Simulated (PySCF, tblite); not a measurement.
# C6H9BS: Lewis adducts, part 2 of 4

tblite 0.8.0 and PySCF 2.14.0. Atoms count from 0.

## (9) Optimising the geometry with GFN2-xTB

This step treats C6H10BS−, `C[BH-](C)c1ccsc1`.

Job settings and geometry (Å):

```
{"job": {"kind": "relax", "xc": "GFN2-xTB", "basis": "xTB"}, "charge": -1, "multiplicity": 1}
C     -1.623000    -1.289000     0.124300
B     -0.888500     0.098700    -0.025100
C     -1.705300     1.407600    -0.089400
C      0.678600     0.130400    -0.044400
C      1.547600    -1.033000     0.012100
C      2.869500    -0.717000    -0.027800
S      3.116300     0.997200    -0.081300
C      1.442400     1.287500    -0.057900
H     -1.681900    -1.518700     1.211200
H     -1.141100    -2.142400    -0.333900
H     -2.686900    -1.248300    -0.233900
H     -2.594400     1.382800     0.592900
H     -2.172100     1.456300    -1.091800
H     -1.169200     2.354600     0.054400
H      1.184400    -2.042600     0.032800
H      3.731100    -1.386400     0.012700
H      1.064500     2.310500    -0.082400
H     -0.591200     0.163100     1.174300
```

Standard output:

```text
step      E/eV     max force
  0    -613.06821    4.067
  1    -613.56414    2.619
  2    -613.96294    2.080
  3    -614.20298    1.703
  4    -614.37275    0.872
  5    -614.45967    0.826
  6    -614.51513    0.652
  7    -614.56177    0.633
  8    -614.61182    0.663
  9    -614.65704    0.553
 10    -614.69701    0.493
 11    -614.72567    0.478
 12    -614.75291    0.507
 13    -614.77208    0.305
 14    -614.78356    0.316
 15    -614.79547    0.334
 16    -614.80699    0.384
 17    -614.81832    0.279
 18    -614.82900    0.240
 19    -614.83943    0.276
 20    -614.85177    0.352
 21    -614.86457    0.351
 22    -614.87334    0.198
 23    -614.87954    0.204
 24    -614.88560    0.231
 25    -614.89287    0.253
 26    -614.90176    0.250
 27    -614.91000    0.219
 28    -614.91538    0.172
 29    -614.91933    0.151
 30    -614.92315    0.155
 31    -614.92751    0.125
 32    -614.93154    0.123
 33    -614.93447    0.110
 34    -614.93666    0.091
 35    -614.93845    0.091
 36    -614.93986    0.080
 37    -614.94101    0.078
 38    -614.94212    0.072
 39    -614.94343    0.093
 40    -614.94504    0.102
 41    -614.94689    0.100
 42    -614.94875    0.116
 43    -614.95054    0.099
 44    -614.95238    0.119
 45    -614.95467    0.142
 46    -614.95744    0.183
 47    -614.96076    0.200
 48    -614.96443    0.165
 49    -614.96842    0.149
 50    -614.97127    0.149
 51    -614.97426    0.178
 52    -614.97635    0.117
 53    -614.97903    0.115
 54    -614.98060    0.124
 55    -614.98353    0.164
 56    -614.98615    0.143
 57    -614.98907    0.117
 58    -614.99046    0.209
 59    -614.99307    0.112
 60    -614.99470    0.092
 61    -614.99694    0.099
 62    -614.99849    0.097
 63    -615.00130    0.103
 64    -615.00363    0.113
 65    -615.00584    0.102
 66    -615.00764    0.100
 67    -615.00893    0.122
 68    -615.00997    0.095
 69    -615.01098    0.071
 70    -615.01194    0.059
 71    -615.01244    0.053
 72    -615.01331    0.057
 73    -615.01397    0.051
 74    -615.01450    0.041
 75    -615.01486    0.038
 76    -615.01516    0.035
 77    -615.01541    0.035
 78    -615.01570    0.031
 79    -615.01604    0.038
 80    -615.01638    0.036
 81    -615.01660    0.029
 82    -615.01680    0.026
 83    -615.01698    0.028
 84    -615.01721    0.033
 85    -615.01749    0.032
 86    -615.01784    0.043
 87    -615.01819    0.039
 88    -615.01854    0.038
 89    -615.01885    0.033
 90    -615.01915    0.037
 91    -615.01940    0.038
 92    -615.01963    0.036
 93    -615.01987    0.040
 94    -615.02016    0.044
 95    -615.02052    0.042
 96    -615.02091    0.044
 97    -615.02123    0.032
 98    -615.02142    0.029
 99    -615.02153    0.027
100    -615.02161    0.021
101    -615.02168    0.024
102    -615.02177    0.028
103    -615.02186    0.029
104    -615.02195    0.021
105    -615.02201    0.014
106    -615.02203    0.011
107    -615.02206    0.015
108    -615.02211    0.025
109    -615.02217    0.032
110    -615.02225    0.028
111    -615.02235    0.024
112    -615.02249    0.034
113    -615.02268    0.040
114    -615.02293    0.043
115    -615.02322    0.039
116    -615.02353    0.057
117    -615.02387    0.066
118    -615.02433    0.064
119    -615.02487    0.077
120    -615.02550    0.094
121    -615.02617    0.073
122    -615.02706    0.049
123    -615.02740    0.053
124    -615.02776    0.059
125    -615.02793    0.038
126    -615.02808    0.030
127    -615.02828    0.026
128    -615.02858    0.046
129    -615.02902    0.056
130    -615.02949    0.069
131    -615.03008    0.073
132    -615.03082    0.068
133    -615.03140    0.107
134    -615.03226    0.061
135    -615.03284    0.053
136    -615.03402    0.084
137    -615.03515    0.084
138    -615.03540    0.124
139    -615.03719    0.149
140    -615.03808    0.124
141    -615.03896    0.069
142    -615.03962    0.038
143    -615.04001    0.054
144    -615.04028    0.029
145    -615.04045    0.028
146    -615.04054    0.025
147    -615.04063    0.018
148    -615.04069    0.017
149    -615.04074    0.016
150    -615.04077    0.013
151    -615.04080    0.012
152    -615.04083    0.010
153    -615.04085    0.009
```

The steps of the relaxation: (not every step is listed)

| step | energy from step 0 (eV) | largest force (eV/Å) |
| --- | --- | --- |
| 0 | 0.0000 | 4.0671 |
| 1 | -0.4959 | 2.6187 |
| 2 | -0.8947 | 2.0801 |
| 3 | -1.1348 | 1.7025 |
| 4 | -1.3045 | 0.8721 |
| 5 | -1.3915 | 0.8265 |
| 6 | -1.4469 | 0.6520 |
| 7 | -1.4936 | 0.6331 |
| 8 | -1.5436 | 0.6634 |
| 22 | -1.8051 | 0.1980 |
| 36 | -1.8716 | 0.0800 |
| 50 | -1.9031 | 0.1490 |
| 64 | -1.9354 | 0.1132 |
| 78 | -1.9475 | 0.0306 |
| 92 | -1.9514 | 0.0362 |
| 106 | -1.9538 | 0.0113 |
| 120 | -1.9573 | 0.0945 |
| 134 | -1.9640 | 0.0613 |
| 148 | -1.9725 | 0.0169 |
| 149 | -1.9725 | 0.0157 |
| 150 | -1.9726 | 0.0132 |
| 151 | -1.9726 | 0.0124 |
| 152 | -1.9726 | 0.0105 |
| 153 | -1.9726 | 0.0088 |

Close pairs (by a distance rule), those that changed most:

| bond | before (Å) | after (Å) | change (Å) |
| --- | --- | --- | --- |
| B1–C2 | 1.544 | 1.644 | +0.100 |
| C0–B1 | 1.577 | 1.651 | +0.074 |
| B1–C3 | 1.568 | 1.627 | +0.060 |
| S6–C7 | 1.699 | 1.755 | +0.056 |
| C3–C7 | 1.387 | 1.350 | -0.037 |
| C0–H10 | 1.123 | 1.093 | -0.031 |
| C2–H11 | 1.121 | 1.093 | -0.028 |
| C3–C4 | 1.453 | 1.429 | -0.024 |

The end geometry stands in the next job.

## (10) Infrared spectrum with GFN2-xTB

Job settings and geometry (Å):

```
{"job": {"kind": "ir", "xc": "GFN2-xTB", "basis": "xTB"}, "charge": -1, "multiplicity": 1}
C     -1.590929    -1.207778    -0.174844
B     -0.904225     0.084034     0.589821
C     -1.664214     1.470596     0.140370
C      0.667465     0.107768     0.169613
C      1.603928    -0.889338     0.584572
C      2.862262    -0.719617     0.118834
S      2.993523     0.690979    -0.871193
C      1.287796     1.013474    -0.615487
H     -1.125442    -2.156193     0.104625
H     -1.512115    -1.125256    -1.261473
H     -2.654201    -1.294625     0.061465
H     -2.709485     1.475070     0.459996
H     -1.667746     1.610450    -0.942955
H     -1.199615     2.359895     0.574680
H      1.329145    -1.713968     1.222864
H      3.739967    -1.320616     0.281382
H      0.890164     1.886806    -1.093900
H     -0.965608    -0.060254     1.798338
```

Standard output:

```text
mode    cm-1     km/mol
  1      34.9      0.83
  2     104.6      0.04
  3     145.3      0.34
  4     171.4      0.20
  5     201.2      0.08
  6     247.5      1.07
  7     312.8      1.35
  8     364.8      1.56
  9     395.8      0.56
 10     484.7      0.27
 11     585.2      1.99
 12     615.2      3.63
 13     721.4      0.20
 14     728.0     11.59
 15     744.2      7.30
 16     773.5      1.23
 17     784.6     33.76
 18     807.5      9.42
 19     813.7     12.95
 20     844.5      1.00
 21     868.5      5.96
 22     922.4      8.41
 23     935.9     14.80
 24     994.2     39.83
 25    1079.8     79.97
 26    1082.5     66.16
 27    1105.7     62.63
 28    1130.5    106.88
 29    1165.0     62.86
 30    1317.0     23.64
 31    1375.7      4.88
 32    1387.3      2.11
 33    1445.0     37.93
 34    1534.7      9.07
 35    1548.5      0.98
 36    1550.0      3.63
 37    1556.4      3.56
 38    1557.2      7.57
 39    2181.6    452.40
 40    2937.9     98.36
 41    2942.6     25.12
 42    2946.9    221.10
 43    2950.2    335.50
 44    2966.3     95.02
 45    2972.9    106.42
 46    3080.9     43.39
 47    3097.8    106.13
 48    3145.8     35.90
ZPE 368.809  H(298)-E 395.989  G(298)-E 279.725 kJ/mol  S 389.95 J/(mol K)
```

Which atoms move in the most intense modes:

| cm⁻¹ | km/mol | atoms |
| --- | --- | --- |
| 1130 | 106.9 | H17 33 %, H16 27 %, B1 20 % |
| 2182 | 452.4 | H17 93 % |
| 2938 | 98.4 | H13 41 %, H11 20 %, H8 17 %, H10 11 % |
| 2947 | 221.1 | H8 38 %, H13 26 %, H10 23 % |
| 2950 | 335.5 | H9 28 %, H12 22 %, H10 18 %, H11 17 % |
| 2966 | 95.0 | H12 20 %, H8 18 %, H9 18 %, H10 16 % |
| 2973 | 106.4 | H12 23 %, H9 18 %, H11 18 %, H10 16 % |
| 3098 | 106.1 | H15 68 %, H14 24 % |

## (11) Relaxing the molecule at PBE0-D3(BJ)/ma-def2-SVP

This step treats C₆H₁₀BS−, `C[BH-](C)c1ccsc1`.

The job, as its differences from that of step 10:

```diff
@@ -1,2 +1,2 @@
-{"job": {"kind": "ir", "xc": "GFN2-xTB", "basis": "xTB"}, "charge": -1, "multiplicity": 1}
+{"job": {"xc": "PBE0", "basis": "ma-def2-SVP", "d3": "d3bj", "grid": 1, "kind": "geom"}, "charge": -1, "multiplicity": 1}
 C     -1.590929    -1.207778    -0.174844
```

Standard output:

```text
step   0  E = -656.99129098  max force = 0.019526
step   1  E = -656.99463637  max force = 0.003651
step   2  E = -656.99469846  max force = 0.000262
step   3  E = -656.99470512  max force = 0.000451
step   4  E = -656.99470525  max force = 0.000485
step   5  E = -656.99470367  max force = 0.000190
optimisation converged
```

Wall time 83 s (1 thread of Arm Neoverse V2, shared host); peak memory 0.84 GiB.

Along the way:

| step | energy from step 0 (eV) | largest force component (eV/Å) |
| --- | --- | --- |
| 0 | 0.0000 | 1.0041 |
| 1 | -0.0910 | 0.1877 |
| 2 | -0.0927 | 0.0135 |
| 3 | -0.0929 | 0.0232 |
| 4 | -0.0929 | 0.0249 |
| 5 | -0.0929 | 0.0098 |

Close pairs (by a distance rule), those that changed most:

| bond | before (Å) | after (Å) | change (Å) |
| --- | --- | --- | --- |
| B1–H17 | 1.219 | 1.258 | +0.039 |
| C3–C7 | 1.350 | 1.374 | +0.025 |
| C7–H16 | 1.072 | 1.091 | +0.018 |
| C2–H12 | 1.092 | 1.110 | +0.017 |
| C4–C5 | 1.352 | 1.370 | +0.017 |
| C0–H9 | 1.093 | 1.109 | +0.016 |
| C4–H14 | 1.078 | 1.094 | +0.015 |
| C0–H10 | 1.093 | 1.107 | +0.015 |

The final coordinates are the input of the step that follows.

| at the end point | value |
| --- | --- |
| point group (found at 0.08 Å tolerance) | C1 |
| rotational constants (GHz, main isotopes) | 3.489, 1.043, 0.864 |

## (12) Single point (C6H10BS−): wB97X-D3(BJ)/ma-def2-SVP

Geometry: PBE0-D3(BJ)/ma-def2-SVP.

Job settings and geometry (Å):

```
{"job": {"kind": "sp", "xc": "wB97X", "basis": "ma-def2-SVP", "d3": "d3bj", "grid": 2}, "charge": -1, "multiplicity": 1}
C     -1.647648    -1.200686    -0.111427
B     -0.907451     0.117465     0.543092
C     -1.636799     1.500910     0.050305
C      0.678461     0.096146     0.162338
C      1.597192    -0.937865     0.565794
C      2.887446    -0.776818     0.135121
S      3.048320     0.666708    -0.797535
C      1.357355     1.025633    -0.588558
H     -1.179071    -2.157710     0.188924
H     -1.629137    -1.170971    -1.219498
H     -2.710962    -1.256963     0.192753
H     -2.705504     1.515661     0.337621
H     -1.606991     1.619511    -1.052732
H     -1.177302     2.409722     0.484964
H      1.285424    -1.787232     1.180397
H      3.751753    -1.416841     0.316403
H      0.956080     1.932173    -1.043329
H     -0.971452     0.031995     1.796056
```

Standard output:

```text
coarse grid: 15432 points
cycle   1  E = -657.4433176060  dE =  1.202e+00  |g| = 5.051e-01  |ddm| = 9.102e+00
cycle   2  E = -657.4775173111  dE = -3.420e-02  |g| = 4.534e-01  |ddm| = 5.767e+00
cycle   3  E = -657.5335001379  dE = -5.598e-02  |g| = 6.418e-02  |ddm| = 1.936e+00
cycle   4  E = -657.5346692848  dE = -1.169e-03  |g| = 3.586e-02  |ddm| = 6.233e-01
cycle   5  E = -657.5350398743  dE = -3.706e-04  |g| = 5.335e-03  |ddm| = 2.242e-01
cycle   6  E = -657.5350558681  dE = -1.599e-05  |g| = 2.120e-03  |ddm| = 7.625e-02
cycle   7  E = -657.5350588344  dE = -2.966e-06  |g| = 7.424e-04  |ddm| = 3.173e-02
final grid: 143928 points
cycle   8  E = -657.6038008299  dE = -2.203e-05  |g| = 3.097e-03  |ddm| = 9.473e-02
cycle   9  E = -657.6038018629  dE = -1.033e-06  |g| = 2.565e-03  |ddm| = 1.741e-02
cycle  10  E = -657.6038036839  dE = -1.821e-06  |g| = 3.126e-04  |ddm| = 1.146e-02
cycle  11  E = -657.6038037080  dE = -2.414e-08  |g| = 1.882e-04  |ddm| = 2.459e-03
cycle  12  E = -657.6038037187  dE = -1.073e-08  |g| = 2.929e-05  |ddm| = 1.230e-03
cycle  13  E = -657.6038037193  dE = -6.098e-10  |g| = 1.363e-05  |ddm| = 3.758e-04
converged SCF energy = -657.6038037193
```

Wall time 18 s (1 thread of Arm Neoverse V2, shared host); peak memory 0.97 GiB.

## (13) Single point (C6H10BS−): wB97X-D3(BJ)/ma-def2-SVP in diethylether

Geometry: PBE0-D3(BJ)/ma-def2-SVP.

The job, as its differences from that of step 12:

```diff
@@ -1,2 +1,2 @@
-{"job": {"kind": "sp", "xc": "wB97X", "basis": "ma-def2-SVP", "d3": "d3bj", "grid": 2}, "charge": -1, "multiplicity": 1}
+{"job": {"kind": "sp", "xc": "wB97X", "basis": "ma-def2-SVP", "d3": "d3bj", "grid": 2, "solvent": "diethylether"}, "charge": -1, "multiplicity": 1}
 C     -1.647648    -1.200686    -0.111427
```

Standard output:

```text
final grid: 143928 points
cycle   1  E = -657.6623223459  dE = -1.105e-03  |g| = 2.695e-02  |ddm| = 8.043e-01
cycle   2  E = -657.6624200771  dE = -9.773e-05  |g| = 2.289e-02  |ddm| = 2.386e-01
cycle   3  E = -657.6625705492  dE = -1.505e-04  |g| = 3.320e-03  |ddm| = 6.898e-02
cycle   4  E = -657.6625760632  dE = -5.514e-06  |g| = 1.392e-03  |ddm| = 3.327e-02
cycle   5  E = -657.6625770625  dE = -9.993e-07  |g| = 3.328e-04  |ddm| = 1.450e-02
cycle   6  E = -657.6625771172  dE = -5.474e-08  |g| = 1.036e-04  |ddm| = 3.328e-03
cycle   7  E = -657.6625771262  dE = -8.984e-09  |g| = 2.753e-05  |ddm| = 2.221e-03
converged SCF energy = -657.6625771262
```

It took 11 s on 1 thread of Arm Neoverse V2, shared host; peak memory 1.2 GiB.

## (14) Single point (C₆H₉BS): wB97X-D3(BJ)/ma-def2-SVP in diethylether

Geometry: PBE0-D3(BJ)/ma-def2-SVP.

Job settings and geometry (Å):

```
{"job": {"kind": "sp", "xc": "wB97X", "basis": "ma-def2-SVP", "d3": "d3bj", "grid": 2, "solvent": "diethylether"}, "charge": 0, "multiplicity": 1}
C     -1.639222    -1.282883     0.129594
B     -0.877769     0.090066    -0.002102
C     -1.722702     1.415215    -0.092632
C      0.681064     0.115772    -0.023848
C      1.550803    -1.029156     0.000737
C      2.880479    -0.715255    -0.019061
S      3.115843     0.991365    -0.070313
C      1.430993     1.278518    -0.062892
H     -1.690911    -1.511817     1.212435
H     -1.131728    -2.139701    -0.339241
H     -2.679983    -1.244348    -0.226989
H     -2.585996     1.389509     0.592980
H     -2.160960     1.453964    -1.108410
H     -1.176636     2.356482     0.063296
H      1.191852    -2.059477     0.032310
H      3.737437    -1.388308    -0.008258
H      1.063324     2.304339    -0.085420
```

Standard output:

```text
final grid: 138552 points
cycle   1  E = -656.9688853941  dE = -1.620e-04  |g| = 7.144e-03  |ddm| = 8.060e-01
cycle   2  E = -656.9689008477  dE = -1.545e-05  |g| = 4.582e-03  |ddm| = 1.640e-01
cycle   3  E = -656.9689067042  dE = -5.856e-06  |g| = 9.999e-04  |ddm| = 2.595e-02
cycle   4  E = -656.9689073388  dE = -6.346e-07  |g| = 5.103e-04  |ddm| = 1.988e-02
cycle   5  E = -656.9689074372  dE = -9.841e-08  |g| = 9.831e-05  |ddm| = 3.661e-03
cycle   6  E = -656.9689074446  dE = -7.463e-09  |g| = 5.400e-05  |ddm| = 1.068e-03
converged SCF energy = -656.9689074446
```

Wall time 9 s (1 thread of Arm Neoverse V2, shared host); peak memory 1.1 GiB.

## (15) Single point (H−): wB97X-D3(BJ)/aug-cc-pVQZ in diethylether

Geometry: atom.

Job settings and geometry (Å):

```
{"job": {"kind": "sp", "xc": "wB97X", "basis": "aug-cc-pVQZ", "d3": "d3bj", "grid": 2, "solvent": "diethylether"}, "charge": -1, "multiplicity": 1}
H      0.000000     0.000000     0.000000
```

Standard output:

```text
final grid: 5376 points
cycle   1  E = -0.6303008722  dE = -1.605e-02  |g| = 5.137e-02  |ddm| = 4.605e-01
cycle   2  E = -0.6327739088  dE = -2.473e-03  |g| = 1.889e-02  |ddm| = 2.127e-01
cycle   3  E = -0.6333184573  dE = -5.445e-04  |g| = 2.214e-03  |ddm| = 1.329e-01
cycle   4  E = -0.6333283695  dE = -9.912e-06  |g| = 4.706e-05  |ddm| = 2.049e-02
cycle   5  E = -0.6333283730  dE = -3.572e-09  |g| = 6.272e-06  |ddm| = 4.877e-04
converged SCF energy = -0.6333283730
```

Wall time 0.05 s (1 thread of Arm Neoverse V2, shared host).

## (16) Optimising the geometry with GFN2-xTB

This step treats C₆H₉BFS−, `C[B-](C)(F)c1ccsc1`.

Job settings and geometry (Å):

```
{"job": {"kind": "relax", "xc": "GFN2-xTB", "basis": "xTB"}, "charge": -1, "multiplicity": 1}
C     -1.623000    -1.289000     0.124300
B     -0.888500     0.098700    -0.025100
C     -1.705300     1.407600    -0.089400
C      0.678600     0.130400    -0.044400
C      1.547600    -1.033000     0.012100
C      2.869500    -0.717000    -0.027800
S      3.116300     0.997200    -0.081300
C      1.442400     1.287500    -0.057900
H     -1.681900    -1.518700     1.211200
H     -1.141100    -2.142400    -0.333900
H     -2.686900    -1.248300    -0.233900
H     -2.594400     1.382800     0.592900
H     -2.172100     1.456300    -1.091800
H     -1.169200     2.354600     0.054400
H      1.184400    -2.042600     0.032800
H      3.731100    -1.386400     0.012700
H      1.064500     2.310500    -0.082400
F     -0.683800    -0.231000    -1.439800
```

Standard output:

```text
step      E/eV     max force
  0    -729.52770    4.877
  1    -730.37845    2.773
  2    -730.84483    1.647
  3    -731.05856    1.064
  4    -731.12661    0.745
  5    -731.17799    0.654
  6    -731.22212    0.561
  7    -731.25424    0.496
  8    -731.28196    0.431
  9    -731.30802    0.457
 10    -731.33770    0.440
 11    -731.35976    0.376
 12    -731.37358    0.273
 13    -731.38432    0.247
 14    -731.39254    0.271
 15    -731.40044    0.227
 16    -731.40754    0.174
 17    -731.41376    0.161
 18    -731.41976    0.182
 19    -731.42674    0.180
 20    -731.43437    0.206
 21    -731.44081    0.213
 22    -731.44571    0.169
 23    -731.45035    0.156
 24    -731.45564    0.208
 25    -731.46142    0.197
 26    -731.46618    0.138
 27    -731.46922    0.138
 28    -731.47176    0.129
 29    -731.47459    0.145
 30    -731.47747    0.141
 31    -731.48026    0.137
 32    -731.48289    0.117
 33    -731.48519    0.103
 34    -731.48677    0.083
 35    -731.48758    0.057
 36    -731.48799    0.052
 37    -731.48832    0.049
 38    -731.48870    0.051
 39    -731.48914    0.046
 40    -731.48945    0.043
 41    -731.48968    0.034
 42    -731.48987    0.035
 43    -731.49010    0.051
 44    -731.49040    0.055
 45    -731.49080    0.062
 46    -731.49126    0.068
 47    -731.49173    0.060
 48    -731.49217    0.061
 49    -731.49258    0.052
 50    -731.49298    0.058
 51    -731.49336    0.052
 52    -731.49370    0.050
 53    -731.49406    0.050
 54    -731.49457    0.066
 55    -731.49531    0.101
 56    -731.49624    0.103
 57    -731.49722    0.072
 58    -731.49816    0.073
 59    -731.49927    0.096
 60    -731.50113    0.152
 61    -731.50415    0.201
 62    -731.48047    0.747
 63    -731.50761    0.107
 64    -731.50931    0.084
 65    -731.50878    0.349
 66    -731.51348    0.083
 67    -731.51495    0.097
 68    -731.51513    0.340
 69    -731.51959    0.103
 70    -731.52155    0.094
 71    -731.52739    0.158
 72    -731.52913    0.089
 73    -731.53067    0.082
 74    -731.53240    0.054
 75    -731.53310    0.059
 76    -731.53373    0.069
 77    -731.53432    0.084
 78    -731.53511    0.097
 79    -731.53640    0.102
 80    -731.53806    0.126
 81    -731.53963    0.091
 82    -731.54011    0.126
 83    -731.54092    0.062
 84    -731.54130    0.052
 85    -731.54186    0.041
 86    -731.54295    0.058
 87    -731.54378    0.058
 88    -731.54438    0.056
 89    -731.54474    0.045
 90    -731.54544    0.042
 91    -731.54609    0.062
 92    -731.54685    0.065
 93    -731.54745    0.054
 94    -731.54797    0.064
 95    -731.54841    0.049
 96    -731.54879    0.061
 97    -731.54915    0.041
 98    -731.54942    0.024
 99    -731.54954    0.025
100    -731.54974    0.031
101    -731.54991    0.033
102    -731.55010    0.038
103    -731.55026    0.035
104    -731.55038    0.022
105    -731.55047    0.020
106    -731.55056    0.022
107    -731.55068    0.038
108    -731.55084    0.045
109    -731.55103    0.037
110    -731.55122    0.028
111    -731.55138    0.028
112    -731.55154    0.030
113    -731.55173    0.033
114    -731.55197    0.044
115    -731.55227    0.046
116    -731.55256    0.038
117    -731.55282    0.031
118    -731.55303    0.032
119    -731.55319    0.033
120    -731.55330    0.033
121    -731.55336    0.036
122    -731.55345    0.021
123    -731.55353    0.016
124    -731.55359    0.020
125    -731.55365    0.021
126    -731.55372    0.018
127    -731.55377    0.016
128    -731.55382    0.015
129    -731.55386    0.014
130    -731.55390    0.014
131    -731.55394    0.017
132    -731.55400    0.019
133    -731.55405    0.017
134    -731.55411    0.017
135    -731.55416    0.019
136    -731.55420    0.021
137    -731.55425    0.019
138    -731.55430    0.015
139    -731.55434    0.014
140    -731.55439    0.012
141    -731.55443    0.018
142    -731.55446    0.018
143    -731.55448    0.013
144    -731.55451    0.011
145    -731.55452    0.008
```

Along the way: (not every step is listed)

| step | energy from step 0 (eV) | largest force (eV/Å) |
| --- | --- | --- |
| 0 | 0.0000 | 4.8772 |
| 1 | -0.8508 | 2.7725 |
| 2 | -1.3171 | 1.6469 |
| 3 | -1.5309 | 1.0643 |
| 4 | -1.5989 | 0.7455 |
| 5 | -1.6503 | 0.6543 |
| 6 | -1.6944 | 0.5612 |
| 7 | -1.7265 | 0.4961 |
| 8 | -1.7543 | 0.4306 |
| 21 | -1.9131 | 0.2126 |
| 34 | -1.9591 | 0.0832 |
| 47 | -1.9640 | 0.0600 |
| 60 | -1.9734 | 0.1519 |
| 73 | -2.0030 | 0.0819 |
| 86 | -2.0153 | 0.0583 |
| 99 | -2.0218 | 0.0247 |
| 112 | -2.0238 | 0.0300 |
| 125 | -2.0259 | 0.0212 |
| 138 | -2.0266 | 0.0154 |
| 140 | -2.0267 | 0.0121 |
| 141 | -2.0267 | 0.0177 |
| 142 | -2.0268 | 0.0180 |
| 143 | -2.0268 | 0.0128 |
| 144 | -2.0268 | 0.0109 |
| 145 | -2.0268 | 0.0081 |

Close pairs (by a distance rule), those that changed most:

| bond | before (Å) | after (Å) | change (Å) |
| --- | --- | --- | --- |
| B1–C2 | 1.544 | 1.643 | +0.099 |
| B1–C3 | 1.568 | 1.643 | +0.075 |
| C0–B1 | 1.577 | 1.645 | +0.068 |
| S6–C7 | 1.699 | 1.749 | +0.050 |
| C3–C7 | 1.387 | 1.350 | -0.036 |
| C0–H10 | 1.123 | 1.091 | -0.033 |
| C2–H11 | 1.121 | 1.091 | -0.030 |
| C3–C4 | 1.453 | 1.428 | -0.026 |

The next job starts from the end point, and lists it.

(Part 2 of 4 ends here.)
